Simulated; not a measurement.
# Ti2S3: one candidate of a structure search, part 3 of 3

Where does this trial cell of Ti2S3 go when cell and atoms are let free?

DFT PBE, scalar-relativistic, plane waves, PAW. The steps go on from the part before.

**4. Full relaxation**

The end of the coarse run is made exact in the group found at a tolerance of 0.06 Å and reduced to its primitive cell.

input.yaml

```yaml
crystal:
  lattice:
    - [4.6586935291, 0.0, 0.0]
    - [0.0, 4.6586935291, 0.0]
    - [0.0, 0.0, 5.7676834186]
  atoms:
    - { symbol: Ti, position: [0.5, 0.5, 0.0415264201] }
    - { symbol: Ti, position: [0.0, 0.0, 0.0159682934], spin: 0.89 }
    - { symbol: S, position: [0.0, 0.5, 0.9094409923] }
    - { symbol: S, position: [0.5, 0.0, 0.9094409923] }
    - { symbol: S, position: [0.5, 0.5, 0.4080785418] }
basis:
  ecutwfc: 420
kpoints:
  mp_grid: { grid: [8, 8, 8] }
hamiltonian:
  xc: pbe
scf:
  occupations: { method: gaussian, width: 0.1 }
output:
  forces: true
  stress: true
  eigenvalues: true
  populations: true
magnetization:
  spin_polarized: true
relax:
  adjacent_minimum: "off"
  f_tol: 0.01
  max_steps: 80
  cell: { stress_tol: 0.05 }
```

Launch:

```sh
> dft run input.yaml --threads 1 --pin off --max-ram 2560MiB --backend cpu --events-out ev --progress --plain --runs-dir out
```

What it wrote:

```text
Warning: RAYON_NUM_THREADS=1 ignored (pool sized by the plan → 1); use --threads N
Engine: dft, x86_64-unknown-linux-gnu
Pseudopotentials: kind: paw
Pseudopotential: Ti, paw, valence charge 12, recommended cutoff 420 eV (normal), Ti.paw
Pseudopotential: S, paw, valence charge 6, recommended cutoff 420 eV (normal), S.paw
Functional definition: PBE
  parameter kappa = 0.804
  parameter beta = 0.06672455060314922
  exchange = pbe_x(kappa = kappa, mu = beta*pi^2/3)
  correlation = pbe_c(beta = beta)
Crystal: 5 atoms, lattice volume = 125.178 Å³
Basis set: ecut = 420 eV, 2443 PW (Γ), exchange–correlation on 64×64×80 points (8 copies of the dense FFT grid, shifted against one another)
Bands: 27, of which v1, the nominal top of the filled ones, is band 21 counted from 1 (20 counted from 0)
Symmetry: 8 space group operations
Space group: P4mm (ITA 99), of the structure as read, at distance tolerance 5.0e-5 Å
Magnetic group: BNS 99.163 (UNI 823), of the structure as read, at distance tolerance 5.0e-5 Å
k-points: 75 of 512 (time reversal used)
Non-local potential: Ti, projectors of the file, l = 0: 3, l = 1: 2, l = 2: 3, l = 3: 1
Non-local potential: S, projectors of the file, l = 0: 2, l = 1: 2, l = 2: 2
PAW form: soft (Blöchl's): semilocal exchange-correlation on the pseudo side does not see the compensation charge
PAW one-centre angular grid: Ti, 590 points (default); XC on 64 Gauss nodes
PAW one-centre angular grid: S, 110 points (default); XC on 64 Gauss nodes
Initial density: superposition of atomic densities (chi_scale 0.1, normalization cell, long waves kept (reshape's long-wave potential 0.04 eV rms))
Starting moments: Σ|m| = 0.89 μB on 1 of 5 sites
Initial wavefunctions: pseudopotential atomic-orbital guess
Functional: x = pbe(κ = 0.804, μ = 0.2195149727645171), c = pbe(β = 0.06672455060314922)
SCF iter   1: F=—  HF=-7712.769074 eV  |F-HF|=—  |Δ(HF+E_count)|=         —  Δρ=4.79e-2 (↑4.47e-2 ↓4.79e-2)  dr2=2.59e1  dr2_m=3.80e-2  M=0.443 μB ∫|m|=0.830 μB  β_m=0.30  ethr=3.10e-3  ⟨swp⟩=5.7  Hψ=17586  notcnv=0
Mixer restart at iter 1: flushing history
preconditioner: auto → Kerker (q_TF=auto, 2.274 Å⁻¹)  [metal: Δε(μ)=0.009 eV  Ē_g=6.269 eV  σ=0.100 eV  W_gap=0.05  n_scr=28 (ndim 8)  ℏωp=16.9 eV  f_vac=0.080  D(μ)=3.45/eV (n_scr^D=28)]
spin=Collinear: Kerker preconditioning applied to the charge; magnetization (m = ρ↑ − ρ↓) channel mixes plain (no charge-response kernel on spin).
SCF iter   2: F=—  HF=-7710.876808 eV  |F-HF|=—  |Δ(HF+E_count)|=    1.89e0  Δρ=2.31e-2 (↑2.31e-2 ↓2.30e-2)  dr2=3.97e0  dr2_m=2.17e-2  M=0.909 μB ∫|m|=0.976 μB  β_m=0.28  ethr=3.10e-3  ⟨swp⟩=3.4  Hψ=9340  notcnv=0  defer=162
SCF iter   3: F=—  HF=-7710.628604 eV  |F-HF|=—  |Δ(HF+E_count)|=   2.48e-1  Δρ=1.39e-2 (↑1.36e-2 ↓1.39e-2)  dr2=2.15e0  dr2_m=8.70e-3  M=0.855 μB ∫|m|=0.965 μB  β_m=0.39  ethr=3.10e-3  ⟨swp⟩=2.9  Hψ=6370  notcnv=0  defer=162
SCF iter   4: F=—  HF=-7710.310961 eV  |F-HF|=—  |Δ(HF+E_count)|=   3.18e-1  Δρ=7.38e-3 (↑7.38e-3 ↓6.95e-3)  dr2=1.02e0  dr2_m=1.75e-3  M=0.886 μB ∫|m|=1.043 μB  β_m=0.64  ethr=3.10e-3  ⟨swp⟩=3.2  Hψ=7344  notcnv=0  defer=136
SCF iter   5: F=—  HF=-7710.127770 eV  |F-HF|=—  |Δ(HF+E_count)|=   1.83e-1  Δρ=3.25e-3 (↑3.13e-3 ↓3.25e-3)  dr2=6.75e-2  dr2_m=2.42e-3  M=1.088 μB ∫|m|=1.252 μB  β_m=0.82  ethr=2.44e-3  ⟨swp⟩=2.4  Hψ=6795  notcnv=0  defer=103
SCF iter   6: F=—  HF=-7710.148531 eV  |F-HF|=—  |Δ(HF+E_count)|=         —  Δρ=4.57e-3 (↑4.57e-3 ↓2.77e-3)  dr2=5.39e-2  dr2_m=7.44e-3  M=1.248 μB ∫|m|=1.439 μB  β_m=0.82  ethr=1.61e-4  ⟨swp⟩=2.2  Hψ=7258  notcnv=0  defer=104
Mixer restart at iter 6: flushing history
SCF iter   7: F=—  HF=-7710.165528 eV  |F-HF|=—  |Δ(HF+E_count)|=   1.70e-2  Δρ=5.19e-3 (↑5.19e-3 ↓3.54e-3)  dr2=1.55e-1  dr2_m=2.67e-3  M=1.166 μB ∫|m|=1.387 μB  β_m=0.50  ethr=1.28e-4  ⟨swp⟩=2.7  Hψ=8013  notcnv=0  defer=103  recentre
SCF iter   8: F=—  HF=-7710.154957 eV  |F-HF|=—  |Δ(HF+E_count)|=   1.06e-2  Δρ=2.40e-3 (↑2.40e-3 ↓1.72e-3)  dr2=1.85e-2  dr2_m=1.98e-3  M=1.247 μB ∫|m|=1.448 μB  β_m=0.73  ethr=1.28e-4  ⟨swp⟩=2.4  Hψ=7525  notcnv=0  defer=107
SCF iter   9: F=—  HF=-7710.160785 eV  |F-HF|=—  |Δ(HF+E_count)|=   5.83e-3  Δρ=1.03e-3 (↑1.03e-3 ↓3.86e-4)  dr2=3.39e-3  dr2_m=2.03e-4  M=1.242 μB ∫|m|=1.459 μB  β_m=0.78  ethr=4.41e-5  ⟨swp⟩=2.2  Hψ=6555  notcnv=0  defer=110
SCF iter  10: F=—  HF=-7710.163445 eV  |F-HF|=—  |Δ(HF+E_count)|=   2.66e-3  Δρ=6.07e-4 (↑6.07e-4 ↓2.55e-4)  dr2=8.21e-4  dr2_m=1.31e-4  M=1.253 μB ∫|m|=1.472 μB  β_m=0.86  ethr=8.07e-6  ⟨swp⟩=2.1  Hψ=7318  notcnv=0  defer=115
SCF iter  11: F=—  HF=-7710.163629 eV  |F-HF|=—  |Δ(HF+E_count)|=   1.84e-4  Δρ=1.04e-4 (↑1.04e-4 ↓6.38e-5)  dr2=2.30e-5  dr2_m=3.87e-6  M=1.255 μB ∫|m|=1.470 μB  β_m=0.93  ethr=1.95e-6  ⟨swp⟩=2.0  Hψ=6210  notcnv=0  defer=114
SCF iter  12: F=—  HF=-7710.163764 eV  |F-HF|=—  |Δ(HF+E_count)|=   1.36e-4  Δρ=5.65e-5 (↑5.65e-5 ↓2.33e-5)  dr2=9.03e-6  dr2_m=9.17e-7  M=1.254 μB ∫|m|=1.468 μB  β_m=0.97  ethr=5.48e-8  ⟨swp⟩=2.2  Hψ=6916  notcnv=0  defer=115
SCF iter  13: F=—  HF=-7710.163768 eV  |F-HF|=—  |Δ(HF+E_count)|=   3.18e-6  Δρ=2.93e-5 (↑2.93e-5 ↓1.82e-5)  dr2=2.19e-6  dr2_m=3.56e-7  M=1.252 μB ∫|m|=1.466 μB  β_m=0.98  ethr=2.15e-8  ⟨swp⟩=2.1  Hψ=5799  notcnv=0  defer=115
SCF iter  14: F=—  HF=-7710.163768 eV  |F-HF|=—  |Δ(HF+E_count)|=   7.61e-7  Δρ=1.04e-5 (↑1.04e-5 ↓8.59e-6)  dr2=4.78e-7  dr2_m=4.02e-8  M=1.252 μB ∫|m|=1.465 μB  β_m=0.99  ethr=5.22e-9  ⟨swp⟩=2.0  Hψ=5334  notcnv=0  defer=115
SCF iter  15: F=—  HF=-7710.163768 eV  |F-HF|=—  |Δ(HF+E_count)|=   1.69e-8  Δρ=4.40e-6 (↑4.40e-6 ↓1.15e-6)  dr2=4.50e-8  dr2_m=4.78e-9  M=1.252 μB ∫|m|=1.465 μB  β_m=0.96  ethr=1.14e-9  ⟨swp⟩=2.0  Hψ=6509  notcnv=0  defer=115
iter 16 did not close the SCF: its close was put off until two iterations running show no level that it waits for move by more than its bar (scf_convergence_deferred on its scf_iter line)
SCF iter  16: F=-7710.163768 eV  HF=-7710.163768 eV  |F-HF|=1.66e-8  |Δ(HF+E_count)|=   1.16e-8  Δρ=2.38e-6 (↑2.38e-6 ↓7.17e-7)  dr2=1.98e-8  dr2_m=9.45e-10  M=1.252 μB ∫|m|=1.465 μB  β_m=0.98  ethr=1.07e-10  ⟨swp⟩=5.3  Hψ=14539  notcnv=0
iter 17 did not close the SCF: its close was put off until two iterations running show no level that it waits for move by more than its bar (scf_convergence_deferred on its scf_iter line)
SCF iter  17: F=-7710.163768 eV  HF=-7710.163768 eV  |F-HF|=3.41e-10  |Δ(HF+E_count)|=  1.03e-10  Δρ=1.28e-7 (↑1.28e-7 ↓9.78e-8)  dr2=6.26e-11  dr2_m=3.74e-12  M=1.252 μB ∫|m|=1.465 μB  β_m=0.99  ethr=4.72e-11  ⟨swp⟩=2.0  Hψ=11252  notcnv=0
SCF iter  18: F=-7710.163768 eV  HF=-7710.163768 eV  |F-HF|=2.18e-11  |Δ(HF+E_count)|=  4.07e-10  Δρ=6.01e-8 (↑6.01e-8 ↓4.19e-8)  dr2=2.07e-11  dr2_m=4.91e-13  M=1.252 μB ∫|m|=1.465 μB  ethr=1.00e-12  ⟨swp⟩=1.0  Hψ=10130  notcnv=0
the search or the solves at the SCF's close seem to have found levels that the self-consistency loop had missed (the run counts 1). By its estimate they hold under 1e-12 electrons; where the run keeps them, the occupations were computed again with them
SCF 1 converged in 18 iterations: F = -7710.163768 eV  dr2 = 2.07e-11
relax step   1: F+E_penalty+E_count = -7710.16376843 eV  Δ(F+E_penalty+E_count) = +0.000e0 eV  max|allowed force component| = 4.342e-2 eV/Å  Δτ_max = 0.0000 Å  P = +0.201 GPa  Ω = 125.178 Å³  (18 SCF iters, dr2 threshold 1.00e-7 eV, accepted)
[... from here on, the SCF cycles and remarks between the steps are left out ...]
relax step   2: F+E_penalty+E_count = -7710.16480010 eV  Δ(F+E_penalty+E_count) = -1.032e-3 eV  max|allowed force component| = 2.672e-2 eV/Å  Δτ_max = 0.0137 Å  P = +0.076 GPa  Ω = 126.190 Å³  energy of the carried Pulay correction = -4.803e-5 eV  (10 SCF iters, dr2 threshold 1.24e-7 eV, accepted)
relax step   3: F+E_penalty+E_count = -7710.16608276 eV  Δ(F+E_penalty+E_count) = -1.283e-3 eV  max|allowed force component| = 2.012e-2 eV/Å  Δτ_max = 0.0294 Å  P = -0.055 GPa  Ω = 128.315 Å³  energy of the carried Pulay correction = -1.477e-4 eV  (11 SCF iters, dr2 threshold 5.57e-8 eV, accepted)
relax step   4: F+E_penalty+E_count = -7710.16589522 eV  Δ(F+E_penalty+E_count) = +1.875e-4 eV  max|allowed force component| = 1.664e-1 eV/Å  Δτ_max = 0.0148 Å  P = -0.092 GPa  Ω = 129.402 Å³  energy of the carried Pulay correction = -1.980e-4 eV  (11 SCF iters, dr2 threshold 4.96e-8 eV, rejected (line search))
relax step   5: F+E_penalty+E_count = -7710.16647625 eV  Δ(F+E_penalty+E_count) = -3.935e-4 eV  max|allowed force component| = 4.890e-3 eV/Å  Δτ_max = 0.0077 Å  P = -0.001 GPa  Ω = 128.718 Å³  energy of the carried Pulay correction = -1.664e-4 eV  (15 SCF iters, accepted)
relax step   6: F+E_penalty+E_count = -7710.16661524 eV  Δ(F+E_penalty+E_count) = -1.390e-4 eV  max|allowed force component| = 1.027e-2 eV/Å  Δτ_max = 0.0172 Å  P = +0.029 GPa  Ω = 129.674 Å³  energy of the carried Pulay correction = -2.105e-4 eV  (16 SCF iters, accepted)
relax step   7: F+E_penalty+E_count = -7710.16662558 eV  Δ(F+E_penalty+E_count) = -1.034e-5 eV  max|allowed force component| = 3.073e-3 eV/Å  Δτ_max = 0.0016 Å  P = +0.002 GPa  Ω = 129.729 Å³  energy of the carried Pulay correction = -2.131e-4 eV  (9 SCF iters, dr2 threshold 6.59e-9 eV, accepted)
relax step   8: F+E_penalty+E_count = -7710.16690664 eV  Δ(F+E_penalty+E_count) = -2.811e-4 eV  max|allowed force component| = 2.829e-3 eV/Å  Δτ_max = 0.0000 Å  P = +0.005 GPa  Ω = 129.729 Å³  stress off target by 7.18e-3 GPa  SCF on the basis re-selected at this cell (its energy is not comparable with the rows above)  (11 SCF iters)
basis re-selected at this cell: Δ(F+E_penalty+E_count) = -2.811e-4 eV, ΔP = +0.003 GPa vs the last step (what re-selecting the basis moved, of the pressure what is left beyond the Pulay correction that the steps carried, after the strain that the cell walked since its last selection, with what the two solves' SCF thresholds leave and, on support functions, any second-order correction that the steps lacked; it is no measure of the basis error at this ecutwfc). The dense FFT grid was sized anew with the basis: this SCF ran on 32×32×45 points, the steps before it on 32×32×40, so part of this shift can come from that change (see relax.cell in the input reference). This SCF's stress stands 7.18e-3 GPa from its target on what of the cell is left free (relax.cell.stress_tol is 5.00e-2 GPa) and its largest allowed force component is 2.83e-3 eV/Å (relax.f_tol is 1.00e-2 eV/Å): within both
SCF converged after 11 iterations
Magnetization: 1.2619 μB (21.6310 up, 20.3690 down)
Absolute magnetization: 1.4755 μB (∫|ρ↑−ρ↓|, with the PAW one-centre terms)
Spin contamination: 0.0185 ħ² per cell (⟨S²⟩ above its minimum at these occupations)
Per-site moments (μB) at R_I (Å): [(0.10441503864058684, 0.8706652591465621), (0.8347585280717159, 0.9945438446612354), (-0.025451790448029723, 0.9945438446612354), (-0.025451790448029615, 0.9945438446612354), (-0.02613019034510024, 0.8706652591465621)]
Free energy (F): -7710.166907 eV
Harris-Foulkes:  -7710.166907 eV  (|F-HF|=2.36e-11)
Internal energy: -7710.154476 eV  (E = F + TS)
E sigma→0 (E₀):  -7710.160691 eV
Entropy (-TS):   -0.012431 eV (-2.486 meV/atom)
Fermi energy:    5.429223 eV
--- Per-component energies (eV) ---
  E_band       = -552.146804
  E_kinetic    = 866.059471
  E_local      = -3900.828245  (includes V_loc(G=0)·N_el)
  E_nonlocal   = 103.022890
  E_hartree    = 1621.339636
  E_xc         = -485.888239
  E_vxc        = -505.498642  (∫ρ·V_xc dr)
  E_paw        = -3896.966967  (= ΣΔE_a)
  E_vpaw       = -357.581791  (= ΣTr[D̂ρ^β])
  E_aug_tail   = 0.000258  (compensation charges beyond the density's cutoff)
  E_ewald      = -2016.893281
  E_smearing   = -0.012431  (= −TS)
  E_closure    = 0.000000  (closes the sum)
  Σ components = -7710.166907   (vs F -7710.166907, Δ=0.00e0)
--- Forces (eV/Å), atoms counted from 1 ---
  atom   1  Ti     0.00000000     0.00000000    -0.00282825
  atom   2  Ti     0.00000000    -0.00000000     0.00276383
  atom   3  S      0.00000000     0.00000000     0.00021196
  atom   4  S     -0.00000000    -0.00000000     0.00021196
  atom   5  S      0.00000000     0.00000000    -0.00035572
  max |Σ_I F_I| component: 3.77e-6 eV/Å
--- Stress (GPa, compression-positive) ---
        0.003895       0.000000       0.000000
        0.000000       0.003895      -0.000000
        0.000000      -0.000000       0.007176
  P = ⅓ Tr σ = 0.0050 GPa (0.050 kbar)
--- Band table (eV; the first three rows and the last of 150) ---
  k-point 0 ↑: bands = ["-52.7149", "-52.0670", "-29.0974", "-28.9728", "-28.9728", "-28.3992", "-28.3597", "-28.3597", "-8.9180", "-7.6130", "-6.2869", "0.1413", "0.1413", "0.7747", "2.5175", "2.9216", "2.9216", "3.0285", "3.3876", "3.3876", "3.5162", "5.1516", "5.7312", "5.9829", "5.9829", "7.0437", "7.5184"]
[... 3 lines left out ...]
--- Relaxed structure (7 steps of the walk, 6 accepted, 1 SCFs on fresh bases) ---
  F+E_penalty+E_count = -7710.16690664 eV   max|allowed force component| = 2.829e-3 eV/Å   (the final SCF, on the basis selected at the relaxed cell)
  cell:  # Å, volume = 129.7293 Å³
    - [4.655086685673942, 4.4840254614995624e-35, 1.3272715366038706e-32]
    - [4.4840254614995624e-35, 4.655086685673942, 0.0]
    - [1.643225077123455e-32, 0.0, 5.986631331567642]
  atoms:
    - { symbol: Ti, position: [0.5, 0.5, 0.043611774989816776] }
    - { symbol: Ti, position: [8.268111788668329e-36, -1.2868893973670072e-85, 0.018256491334805787] }
    - { symbol: S, position: [-3.3072447154673444e-35, 0.5, 0.9132028456778939] }
    - { symbol: S, position: [0.5, 3.1051088909503627e-68, 0.9132028456778939] }
    - { symbol: S, position: [0.5, 0.5, 0.3961812822195893] }
--- Löwdin populations: 5 sites ---
  site symbol       q [e]    m [muB]
     0     Ti     11.3758     0.1894
     1     Ti     11.2234     1.1877
     2      S      6.3996    -0.0451
     3      S      6.3996    -0.0451
     4      S      6.3640    -0.0565
  spilling = 0.005656 (of n_electrons = 42.000000)
```

Run time: 19 min. Hardware: 1 thread of Intel Xeon at 2.50GHz (Skylake/Cascade Lake), shared host; peak memory 0.69 GiB.

The steps of the relaxation:

```csv
step,energy from step 1 (eV/cell),largest force component (eV/Å),pressure (GPa),volume (Å³)
1,0.0000,0.0434,0.20,125.18
2,-0.0010,0.0267,0.08,126.19
3,-0.0023,0.0201,-0.06,128.31
4,-0.0021,0.1664,-0.09,129.40
5,-0.0027,0.0049,0.00,128.72
6,-0.0028,0.0103,0.03,129.67
7,-0.0029,0.0031,0.00,129.73
8,-0.0031,0.0028,0.00,129.73
```

Step 1 is the start. Step 8 repeats the geometry before it on a plane-wave basis chosen anew for that cell, so its energy need not be comparable with the rows above. Step 4 was tried and not accepted.

|  | before | after | change |
| --- | --- | --- | --- |
| a (Å) | 4.659 | 4.655 | -0.1 % |
| b (Å) | 4.659 | 4.655 | -0.1 % |
| c (Å) | 5.768 | 5.987 | +3.8 % |
| volume (Å³/atom) | 25.04 | 25.95 | +3.6 % |
| shortest distance (Å) | 2.114 | 2.111 | -0.2 % |
| space group (0.01 Å) | P4mm | P4mm | same |

The run keeps the 8 symmetry operations of the start, so it could not have lowered the symmetry.

By site:

```csv
atom,moment in the atom's sphere (μB),Löwdin electrons
Ti1,0.10,11.38
Ti2,0.83,11.22
S3,-0.03,6.40
S4,-0.03,6.40
S5,-0.03,6.36
```

The Löwdin counts miss 0.24 of the 42 electrons, which the atomic orbitals do not span, so they are no charges.

**5. Summary of results**

This closing draws on all 3 parts. Changes of volume or cell count from the first structure of part 1.

```
                              quantity                                                                      value
symmetry at the end (tolerance 0.05 Å)                                                  space group P4mm (No. 99)
                     conventional cell  a = 4.655 Å, b = 4.655 Å, c = 5.987 Å, α = 90.00°, β = 90.00°, γ = 90.00°
                                volume                                                              25.95 Å³/atom
              energy over the elements                                                              -0.93 eV/atom
                       gap on the mesh                                                               none (metal)
                          total moment                                                               1.26 μB/cell
```

What this shows: The space group P4mm (No. 99) is kept, and the volume per atom grows by 15.5 % from the first guess. A negative formation energy is needed for stability but isn't enough; other structures and compounds were not set against it here. No finished test with a distortion of lower symmetry is shown, so the end may be a saddle point. Layers here are held mostly by dispersion, which this level lacks, so their spacing and the stiffness across them are unreliable there. Other magnetic orders were not searched.
